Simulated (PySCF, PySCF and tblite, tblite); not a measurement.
# C₉H₁₂O₂S: conformers and averaged spectra

Which conformers does C₉H₁₂O₂S (`CC(C)S(=O)(=O)c1ccccc1`) populate, and what do their averaged NMR parameters look like?

Programs: PySCF 2.14.0 with density-fitted response routines of our own, and tblite 0.8.0. All values are computed, except where a source is named. Atoms count from 0 throughout.

## 1. The molecule as given

24 atoms, charge 0, multiplicity 1; geometry from: MMFF94s geometry.

Bonds of the start (Å): C0–C1 1.53, C0–H12 1.10, C0–H13 1.09, C0–H14 1.10, C10–C11 1.39, C10–H22 1.08, C11–H23 1.09, C1–C2 1.51, C1–H15 1.10, C1–S3 1.80, C2–H16 1.10, C2–H17 1.10, C2–H18 1.09, C6–C11 1.40, C6–C7 1.40, C7–C8 1.39, C7–H19 1.09, C8–C9 1.39, C8–H20 1.09, C9–C10 1.40, C9–H21 1.09, S3–C6 1.78, S3–O4 1.44, S3–O5 1.44.

## 2. GFN2-xTB relaxation, conformer 1

The job: settings as JSON, then the geometry in Å.

```
{"job": {"xc": "GFN2-xTB", "basis": "xTB", "kind": "relax"}, "charge": 0, "multiplicity": 1}
C     -1.679800     0.041300     1.258200
C     -1.762100    -0.533900    -0.158200
C     -3.197000    -0.613300    -0.621800
S     -0.775700     0.414500    -1.329900
O     -0.784100    -0.296000    -2.584900
O     -1.182800     1.798500    -1.249300
C      0.888100     0.295600    -0.700700
C      1.472500     1.391300    -0.044200
C      2.777100     1.281700     0.431800
C      3.489000     0.101800     0.255400
C      2.912800    -0.981700    -0.416400
C      1.606700    -0.890600    -0.894900
H     -2.043700     1.082900     1.292100
H     -0.662100     0.028600     1.646000
H     -2.312200    -0.528500     1.951400
H     -1.344300    -1.551500    -0.132600
H     -3.655200     0.390500    -0.679900
H     -3.812300    -1.223300     0.055500
H     -3.270700    -1.056700    -1.615400
H      0.920500     2.316800     0.090500
H      3.229000     2.136500     0.941700
H      4.512600     0.032700     0.621900
H      3.495100    -1.883700    -0.553700
H      1.166800    -1.733700    -1.433600
```

On the command line:

```
OMP_NUM_THREADS=1 python ens_run.py task.json out
```

The driver reads the study from task.json and runs its stages one after another.

The log of the run:

```text
step      E/eV     max force
  0    -999.65118    1.573
  1    -999.72586    0.730
  2    -999.76128    0.349
  3    -999.77338    0.278
  4    -999.78027    0.209
  5    -999.78504    0.134
  6    -999.78847    0.139
  7    -999.79194    0.167
  8    -999.79478    0.124
  9    -999.79645    0.083
 10    -999.79770    0.085
 11    -999.79928    0.104
 12    -999.80144    0.118
 13    -999.80373    0.102
 14    -999.80537    0.078
 15    -999.80637    0.070
 16    -999.80716    0.065
 17    -999.80798    0.061
 18    -999.80870    0.050
 19    -999.80916    0.039
 20    -999.80916    0.039
 21    -999.80935    0.034
 22    -999.80972    0.027
 23    -999.80979    0.024
 24    -999.80990    0.023
 25    -999.80999    0.028
 26    -999.81005    0.027
 27    -999.81011    0.024
 28    -999.81015    0.020
 29    -999.81019    0.016
 30    -999.81023    0.020
 31    -999.81027    0.017
 32    -999.81030    0.017
 33    -999.81035    0.021
 34    -999.81041    0.025
 35    -999.81048    0.020
 36    -999.81053    0.015
 37    -999.81058    0.016
 38    -999.81063    0.020
 39    -999.81068    0.021
 40    -999.81072    0.013
 41    -999.81075    0.015
 42    -999.81077    0.011
 43    -999.81079    0.013
 44    -999.81081    0.009
 45    -999.81083    0.016
 46    -999.81086    0.019
 47    -999.81092    0.023
 48    -999.81100    0.027
 49    -999.81109    0.022
 50    -999.81117    0.021
 51    -999.81122    0.014
 52    -999.81125    0.012
 53    -999.81128    0.012
 54    -999.81130    0.017
 55    -999.81133    0.016
 56    -999.81135    0.009
 57    -999.81136    0.009
 58    -999.81138    0.011
 59    -999.81139    0.012
 60    -999.81141    0.008
 61    -999.81142    0.009
 62    -999.81143    0.009
 63    -999.81144    0.010
 64    -999.81145    0.008
 65    -999.81146    0.006
 66    -999.81147    0.007
 67    -999.81148    0.008
 68    -999.81149    0.008
 69    -999.81150    0.006
 70    -999.81151    0.006
 71    -999.81151    0.006
 72    -999.81152    0.008
 73    -999.81153    0.009
 74    -999.81154    0.006
 75    -999.81155    0.006
 76    -999.81156    0.006
 77    -999.81157    0.010
 78    -999.81159    0.010
 79    -999.81161    0.013
 80    -999.81164    0.012
 81    -999.81166    0.009
 82    -999.81168    0.011
 83    -999.81170    0.011
 84    -999.81172    0.008
 85    -999.81173    0.005
 86    -999.81174    0.008
 87    -999.81174    0.006
 88    -999.81175    0.005
 89    -999.81176    0.005
 90    -999.81176    0.006
 91    -999.81177    0.009
 92    -999.81178    0.006
 93    -999.81178    0.005
 94    -999.81179    0.004
```

The energy fell by 0.161 eV, and the atoms moved 0.08 Å (root mean square).

## 3. GFN2-xTB relaxation, conformer 2

The job: settings as JSON, then the geometry in Å.

```
{"job": {"xc": "GFN2-xTB", "basis": "xTB", "kind": "relax"}, "charge": 0, "multiplicity": 1}
C     -2.052800    -1.366000    -0.098200
C     -2.061300     0.138000    -0.398700
C     -2.091900     0.938300     0.906500
S     -0.696000     0.626100    -1.461200
O     -0.706300    -0.244700    -2.614100
O     -0.749900     2.059300    -1.624600
C      0.790600     0.253200    -0.548300
C      1.373100     1.237800     0.269200
C      2.549400     0.945400     0.957300
C      3.143400    -0.304300     0.828200
C      2.579700    -1.273500    -0.009300
C      1.401500    -0.998400    -0.700500
H     -2.040100    -1.947900    -1.011400
H     -2.964100    -1.645500     0.445900
H     -1.206200    -1.651500     0.514900
H     -2.958200     0.372100    -0.959400
H     -3.007800     0.712400     1.473500
H     -2.104600     2.012100     0.700300
H     -1.244600     0.727000     1.553600
H      0.919500     2.219700     0.363300
H      2.996200     1.712600     1.594300
H      4.068600    -0.516800     1.360100
H      3.073700    -2.230600    -0.109500
H      0.976300    -1.755100    -1.365100
```

The log of the run:

```text
step      E/eV     max force
  0    -999.67413    1.633
  1    -999.74179    0.690
  2    -999.77612    0.316
  3    -999.78723    0.234
  4    -999.79388    0.150
  5    -999.79802    0.136
  6    -999.80132    0.145
  7    -999.80461    0.174
  8    -999.80713    0.116
  9    -999.80858    0.072
 10    -999.80962    0.074
 11    -999.81090    0.079
 12    -999.81249    0.087
 13    -999.81399    0.093
 14    -999.81506    0.065
 15    -999.81578    0.059
 16    -999.81641    0.056
 17    -999.81705    0.053
 18    -999.81764    0.046
 19    -999.81812    0.054
 20    -999.81856    0.049
 21    -999.81902    0.039
 22    -999.81902    0.039
 23    -999.81923    0.033
 24    -999.81953    0.025
 25    -999.81962    0.026
 26    -999.81985    0.024
 27    -999.81998    0.029
 28    -999.82013    0.032
 29    -999.82031    0.031
 30    -999.82053    0.039
 31    -999.82072    0.040
 32    -999.82087    0.037
 33    -999.82097    0.024
 34    -999.82107    0.022
 35    -999.82118    0.030
 36    -999.82132    0.037
 37    -999.82144    0.024
 38    -999.82156    0.023
 39    -999.82168    0.023
 40    -999.82180    0.038
 41    -999.82195    0.040
 42    -999.82212    0.047
 43    -999.82229    0.036
 44    -999.82243    0.026
 45    -999.82251    0.022
 46    -999.82256    0.021
 47    -999.82261    0.019
 48    -999.82266    0.018
 49    -999.82272    0.025
 50    -999.82278    0.024
 51    -999.82284    0.021
 52    -999.82288    0.014
 53    -999.82293    0.017
 54    -999.82299    0.020
 55    -999.82306    0.026
 56    -999.82312    0.018
 57    -999.82316    0.013
 58    -999.82319    0.012
 59    -999.82323    0.019
 60    -999.82327    0.018
 61    -999.82331    0.013
 62    -999.82334    0.013
 63    -999.82337    0.017
 64    -999.82340    0.020
 65    -999.82343    0.013
 66    -999.82345    0.011
 67    -999.82347    0.010
 68    -999.82349    0.013
 69    -999.82351    0.010
 70    -999.82351    0.007
 71    -999.82352    0.006
 72    -999.82353    0.010
 73    -999.82354    0.012
 74    -999.82355    0.009
 75    -999.82357    0.009
 76    -999.82359    0.008
 77    -999.82360    0.011
 78    -999.82362    0.009
 79    -999.82363    0.006
 80    -999.82364    0.006
 81    -999.82365    0.009
 82    -999.82365    0.007
 83    -999.82366    0.006
 84    -999.82367    0.006
 85    -999.82368    0.008
 86    -999.82368    0.010
 87    -999.82369    0.006
 88    -999.82370    0.005
 89    -999.82370    0.004
 90    -999.82370    0.007
 91    -999.82371    0.006
 92    -999.82372    0.007
 93    -999.82372    0.005
 94    -999.82372    0.007
 95    -999.82373    0.005
 96    -999.82373    0.003
```

The energy fell by 0.150 eV, and the atoms moved 0.09 Å (root mean square).

## 4. Shieldings, conformer 1: B97-2/6-31G*

The job: settings as JSON, then the geometry in Å.

```
{"job": {"xc": "B97-2", "basis": "6-31G*", "kind": "nmr", "pop": true}, "charge": 0, "multiplicity": 1}
C     -1.618169     0.062446     1.253006
C     -1.772748    -0.601249    -0.096862
C     -3.195386    -0.603404    -0.615790
S     -0.797421     0.370644    -1.315461
O     -0.855826    -0.307461    -2.584494
O     -1.235162     1.740908    -1.265917
C      0.896343     0.286101    -0.706868
C      1.434913     1.359773    -0.025066
C      2.727107     1.269189     0.465995
C      3.459434     0.108525     0.271223
C      2.911033    -0.960626    -0.420637
C      1.619783    -0.872661    -0.913766
H     -1.893756     1.111199     1.164959
H     -0.588913     0.001087     1.601640
H     -2.264372    -0.409137     1.991182
H     -1.338844    -1.600909    -0.116469
H     -3.569964     0.417586    -0.642243
H     -3.844542    -1.206171     0.016712
H     -3.212787    -1.000786    -1.627985
H      0.837812     2.249875     0.095717
H      3.162749     2.102072     0.996834
H      4.466322     0.038748     0.655178
H      3.489898    -1.858186    -0.577877
H      1.170761    -1.677799    -1.474027
```

The log of the run:

```text
coarse grid: 21016 points
cycle   1  E = -898.4423326880  dE =  2.542e+00  |g| = 1.159e+00  |ddm| = 4.996e+00
cycle   2  E = -897.7358208768  dE =  7.065e-01  |g| = 2.232e+00  |ddm| = 3.534e+00
cycle   3  E = -898.6968725809  dE = -9.611e-01  |g| = 2.538e-01  |ddm| = 2.657e+00
cycle   4  E = -898.7117777963  dE = -1.491e-02  |g| = 9.792e-02  |ddm| = 3.918e-01
cycle   5  E = -898.7138912942  dE = -2.113e-03  |g| = 4.303e-02  |ddm| = 1.323e-01
cycle   6  E = -898.7143992568  dE = -5.080e-04  |g| = 7.140e-03  |ddm| = 4.897e-02
cycle   7  E = -898.7144122268  dE = -1.297e-05  |g| = 1.817e-03  |ddm| = 1.026e-02
cycle   8  E = -898.7144130511  dE = -8.243e-07  |g| = 4.118e-04  |ddm| = 2.602e-03
final grid: 199504 points
cycle   9  E = -898.5974204925  dE = -6.113e-05  |g| = 5.687e-03  |ddm| = 3.629e-02
cycle  10  E = -898.5974123447  dE =  8.148e-06  |g| = 8.453e-03  |ddm| = 1.536e-02
cycle  11  E = -898.5974281913  dE = -1.585e-05  |g| = 1.289e-03  |ddm| = 9.764e-03
cycle  12  E = -898.5974285332  dE = -3.419e-07  |g| = 2.351e-04  |ddm| = 1.399e-03
cycle  13  E = -898.5974285417  dE = -8.486e-09  |g| = 1.454e-04  |ddm| = 4.239e-04
cycle  14  E = -898.5974285474  dE = -5.730e-09  |g| = 3.352e-05  |ddm| = 1.851e-04
cycle  15  E = -898.5974285477  dE = -2.869e-10  |g| = 7.769e-06  |ddm| = 4.094e-05
converged SCF energy = -898.5974285477

GIAO shielding tensors (ppm)
atom      isotropic    diamagn.    paramagn.     s11        s22        s33       span
  0 C      178.503     254.524     -76.021    167.592    174.192    193.724     26.132
  1 C      137.797     257.146    -119.349    118.211    123.507    171.672     53.461
  2 C      182.317     247.830     -65.513    173.950    175.638    197.363     23.413
  3 S      249.069    1050.936    -801.867    109.268    255.419    382.520    273.252
  4 O      177.630     396.834    -219.205    129.382    157.636    245.871    116.489
  5 O      200.531     399.321    -198.790    157.389    181.753    262.450    105.061
  6 C       61.305     271.320    -210.016     -6.041     45.221    144.734    150.775
  7 C       74.190     262.316    -188.126    -16.520     50.061    189.030    205.551
  8 C       75.962     257.926    -181.964    -16.349     58.342    185.892    202.241
  9 C       71.517     256.289    -184.772    -24.396     52.199    186.748    211.144
 10 C       75.153     257.784    -182.631    -18.078     57.703    185.832    203.911
 11 C       75.953     262.263    -186.310    -13.714     53.561    188.011    201.725
 12 H       31.210      34.143      -2.933     28.146     30.257     35.226      7.079
 13 H       31.985      35.789      -3.804     25.968     33.230     36.758     10.790
 14 H       31.656      33.109      -1.453     26.752     29.580     38.634     11.882
 15 H       29.758      36.033      -6.275     26.449     29.814     33.012      6.563
 16 H       31.080      29.507       1.573     26.788     30.399     36.055      9.267
 17 H       31.485      29.584       1.901     27.193     28.869     38.394     11.201
 18 H       30.524      28.961       1.563     25.074     29.934     36.564     11.490
 19 H       24.716      34.174      -9.459     20.494     23.266     30.388      9.894
 20 H       24.987      28.741      -3.755     21.100     25.788     28.072      6.973
 21 H       24.922      26.368      -1.446     21.397     25.747     27.622      6.225
 22 H       24.954      28.553      -3.599     21.127     25.710     28.026      6.898
 23 H       24.758      33.847      -9.089     20.394     23.438     30.444     10.050
```

It took 63 s on 1 thread of Arm Neoverse V2, shared host; peak memory 0.96 GiB.

In short: HOMO -7.46 eV, LUMO -0.88 eV; dipole 4.99 D.

Orbitals, density, ELF and potential are computed afterwards from the orbital file.

Frontier orbitals at B97-2/6-31G*, with the share of their density that lies nearest to each atom:

```
orbital  energy (eV)                                                  lies on
   HOMO        -7.46                                4 C atoms about 21 % each
   LUMO        -0.88  C6, C9 about 22 % each; C11 11 %; C7, C8 about 8 % each
```

ELF in a plane through or near 6 of the atoms.

Ten even steps from '0' (0.00) to '9' (1.00):
```
0000000000000000000000000000
0000000000000000000000000000
0000000000000000000000000000
0000000000000000010000000000
0000017840000001897100000000
0000028961010003999200000000
0000005775441003999100000000
0000001457752013785000000000
0004764785454101562133100000
0008996172046301656555310000
0007996271167402577538730000
0003655875677302647558620000
0000002547615200541464100000
0000005866679500110253000000
0000017971299900000021000000
0000006740199900000000000000
0000000100046300000000000000
0000000000000000000000000000
0000000000000000000000000000
0000000000000000000000000000
```
The map spans 14.2 Å across and 9.7 Å up, centred on the molecule. Atoms in the plane (x, y in Å): C1 (1.8, -0.2), C9 (-3.5, 0.0), C10 (-2.8, -1.2), C11 (-1.5, -1.3), H12 (1.7, 1.9), H23 (-0.9, -2.2).

On the surface of density 0.002 e/bohr³ the electrostatic potential runs from -1.84 V near O4 to 1.15 V near H21.

## 5. Single-point energy, conformer 1: PBE0/def2-SVP

Changed since step 4:

```diff
@@ -1,2 +1,2 @@
-{"job": {"xc": "B97-2", "basis": "6-31G*", "kind": "nmr", "pop": true}, "charge": 0, "multiplicity": 1}
+{"job": {"xc": "PBE0", "basis": "def2-SVP", "kind": "sp"}, "charge": 0, "multiplicity": 1}
 C     -1.618169     0.062446     1.253006
```

The log of the run:

```text
coarse grid: 21016 points
cycle   1  E = -897.1746842104  dE =  2.548e+00  |g| = 1.147e+00  |ddm| = 5.927e+00
cycle   2  E = -896.4915272191  dE =  6.832e-01  |g| = 2.216e+00  |ddm| = 3.892e+00
cycle   3  E = -897.4235876919  dE = -9.321e-01  |g| = 2.281e-01  |ddm| = 2.899e+00
cycle   4  E = -897.4352129798  dE = -1.163e-02  |g| = 9.709e-02  |ddm| = 4.061e-01
cycle   5  E = -897.4374014353  dE = -2.188e-03  |g| = 3.670e-02  |ddm| = 1.375e-01
cycle   6  E = -897.4377696671  dE = -3.682e-04  |g| = 6.340e-03  |ddm| = 4.486e-02
cycle   7  E = -897.4377798411  dE = -1.017e-05  |g| = 1.664e-03  |ddm| = 1.013e-02
cycle   8  E = -897.4377805122  dE = -6.711e-07  |g| = 3.688e-04  |ddm| = 2.590e-03
final grid: 199504 points
cycle   9  E = -897.5581246943  dE = -4.402e-05  |g| = 1.167e-02  |ddm| = 5.398e-02
cycle  10  E = -897.5580958732  dE =  2.882e-05  |g| = 1.631e-02  |ddm| = 3.300e-02
cycle  11  E = -897.5581577988  dE = -6.193e-05  |g| = 2.703e-03  |ddm| = 2.089e-02
cycle  12  E = -897.5581592689  dE = -1.470e-06  |g| = 3.303e-04  |ddm| = 3.043e-03
cycle  13  E = -897.5581592886  dE = -1.969e-08  |g| = 1.790e-04  |ddm| = 6.579e-04
cycle  14  E = -897.5581592972  dE = -8.575e-09  |g| = 4.141e-05  |ddm| = 2.569e-04
cycle  15  E = -897.5581592976  dE = -4.304e-10  |g| = 1.195e-05  |ddm| = 6.059e-05
converged SCF energy = -897.5581592976
```

Wall time 29 s (1 thread of Arm Neoverse V2, shared host); peak memory 0.92 GiB.

In short: HOMO -7.87 eV, LUMO -1.10 eV; dipole 4.87 D.

## 6. Shieldings, conformer 2: B97-2/6-31G*

The job: settings as JSON, then the geometry in Å.

```
{"job": {"xc": "B97-2", "basis": "6-31G*", "kind": "nmr", "pop": false}, "charge": 0, "multiplicity": 1}
C     -1.992961    -1.375080    -0.100761
C     -2.100949     0.113974    -0.341678
C     -2.032719     0.958283     0.911149
S     -0.726961     0.620400    -1.455385
O     -0.768138    -0.216925    -2.626490
O     -0.807317     2.045748    -1.645726
C      0.790826     0.256799    -0.556288
C      1.339853     1.224503     0.262886
C      2.494867     0.935451     0.970961
C      3.084609    -0.313361     0.850395
C      2.532681    -1.272007     0.014791
C      1.377722    -0.986333    -0.694787
H     -1.906773    -1.890182    -1.054520
H     -2.873756    -1.746342     0.419925
H     -1.114669    -1.600841     0.501784
H     -2.990231     0.352344    -0.926738
H     -2.917116     0.806861     1.527346
H     -1.973310     2.008679     0.636323
H     -1.153691     0.697934     1.498501
H      0.867802     2.192724     0.316122
H      2.935942     1.683187     1.612602
H      3.985048    -0.537215     1.403029
H      3.003163    -2.238398    -0.086023
H      0.934343    -1.700439    -1.370486
```

The log of the run:

```text
coarse grid: 21016 points
cycle   1  E = -898.4425434477  dE =  2.544e+00  |g| = 1.158e+00  |ddm| = 4.993e+00
cycle   2  E = -897.7439105108  dE =  6.986e-01  |g| = 2.224e+00  |ddm| = 3.575e+00
cycle   3  E = -898.6956397600  dE = -9.517e-01  |g| = 2.612e-01  |ddm| = 2.692e+00
cycle   4  E = -898.7114055049  dE = -1.577e-02  |g| = 9.800e-02  |ddm| = 3.994e-01
cycle   5  E = -898.7134887996  dE = -2.083e-03  |g| = 4.329e-02  |ddm| = 1.338e-01
cycle   6  E = -898.7140032420  dE = -5.144e-04  |g| = 7.164e-03  |ddm| = 4.944e-02
cycle   7  E = -898.7140164449  dE = -1.320e-05  |g| = 1.835e-03  |ddm| = 1.023e-02
cycle   8  E = -898.7140173152  dE = -8.703e-07  |g| = 2.720e-04  |ddm| = 2.642e-03
final grid: 199504 points
cycle   9  E = -898.5966772461  dE = -5.884e-05  |g| = 5.784e-03  |ddm| = 3.646e-02
cycle  10  E = -898.5966675234  dE =  9.723e-06  |g| = 8.936e-03  |ddm| = 1.637e-02
cycle  11  E = -898.5966850183  dE = -1.749e-05  |g| = 1.295e-03  |ddm| = 1.054e-02
cycle  12  E = -898.5966853705  dE = -3.522e-07  |g| = 2.302e-04  |ddm| = 1.416e-03
cycle  13  E = -898.5966853791  dE = -8.599e-09  |g| = 1.475e-04  |ddm| = 4.205e-04
cycle  14  E = -898.5966853850  dE = -5.952e-09  |g| = 3.267e-05  |ddm| = 1.889e-04
cycle  15  E = -898.5966853853  dE = -2.758e-10  |g| = 5.206e-06  |ddm| = 3.961e-05
converged SCF energy = -898.5966853853

GIAO shielding tensors (ppm)
atom      isotropic    diamagn.    paramagn.     s11        s22        s33       span
  0 C      178.291     253.399     -75.107    169.956    171.004    193.914     23.957
  1 C      137.273     253.763    -116.490    115.686    122.034    174.099     58.413
  2 C      178.289     253.393     -75.104    169.947    171.004    193.916     23.969
  3 S      246.706    1049.501    -802.794     98.889    257.080    384.149    285.260
  4 O      182.150     397.621    -215.472    146.358    173.139    226.952     80.593
  5 O      182.150     397.609    -215.459    146.378    173.131    226.942     80.564
  6 C       65.289     270.494    -205.205     -4.384     53.685    146.567    150.951
  7 C       73.273     261.906    -188.633    -17.476     49.792    187.504    204.980
  8 C       75.862     257.971    -182.109    -17.063     58.792    185.857    202.920
  9 C       71.265     256.521    -185.256    -25.240     52.062    186.972    212.212
 10 C       75.863     257.978    -182.115    -17.053     58.788    185.854    202.908
 11 C       73.274     261.913    -188.639    -17.455     49.779    187.499    204.953
 12 H       30.600      32.343      -1.743     26.277     29.561     35.964      9.687
 13 H       31.487      31.680      -0.193     26.711     29.034     38.716     12.005
 14 H       32.127      34.588      -2.460     27.340     33.345     35.697      8.357
 15 H       29.575      31.237      -1.661     26.959     28.406     33.361      6.403
 16 H       31.487      31.677      -0.190     26.712     29.033     38.716     12.004
 17 H       30.602      32.342      -1.740     26.278     29.563     35.965      9.688
 18 H       32.128      34.584      -2.456     27.340     33.346     35.697      8.357
 19 H       24.722      33.777      -9.055     20.683     23.234     30.249      9.566
 20 H       24.965      28.779      -3.815     21.087     25.727     28.081      6.994
 21 H       24.899      26.787      -1.888     21.361     25.735     27.601      6.240
 22 H       24.964      28.786      -3.822     21.087     25.727     28.078      6.992
 23 H       24.723      33.787      -9.064     20.684     23.234     30.250      9.566
```

It took 44 s on 1 thread of Arm Neoverse V2, shared host; peak memory 0.97 GiB.

This run: HOMO -7.45 eV, LUMO -0.92 eV; dipole 5.22 D.

[end of part 1 of 2]
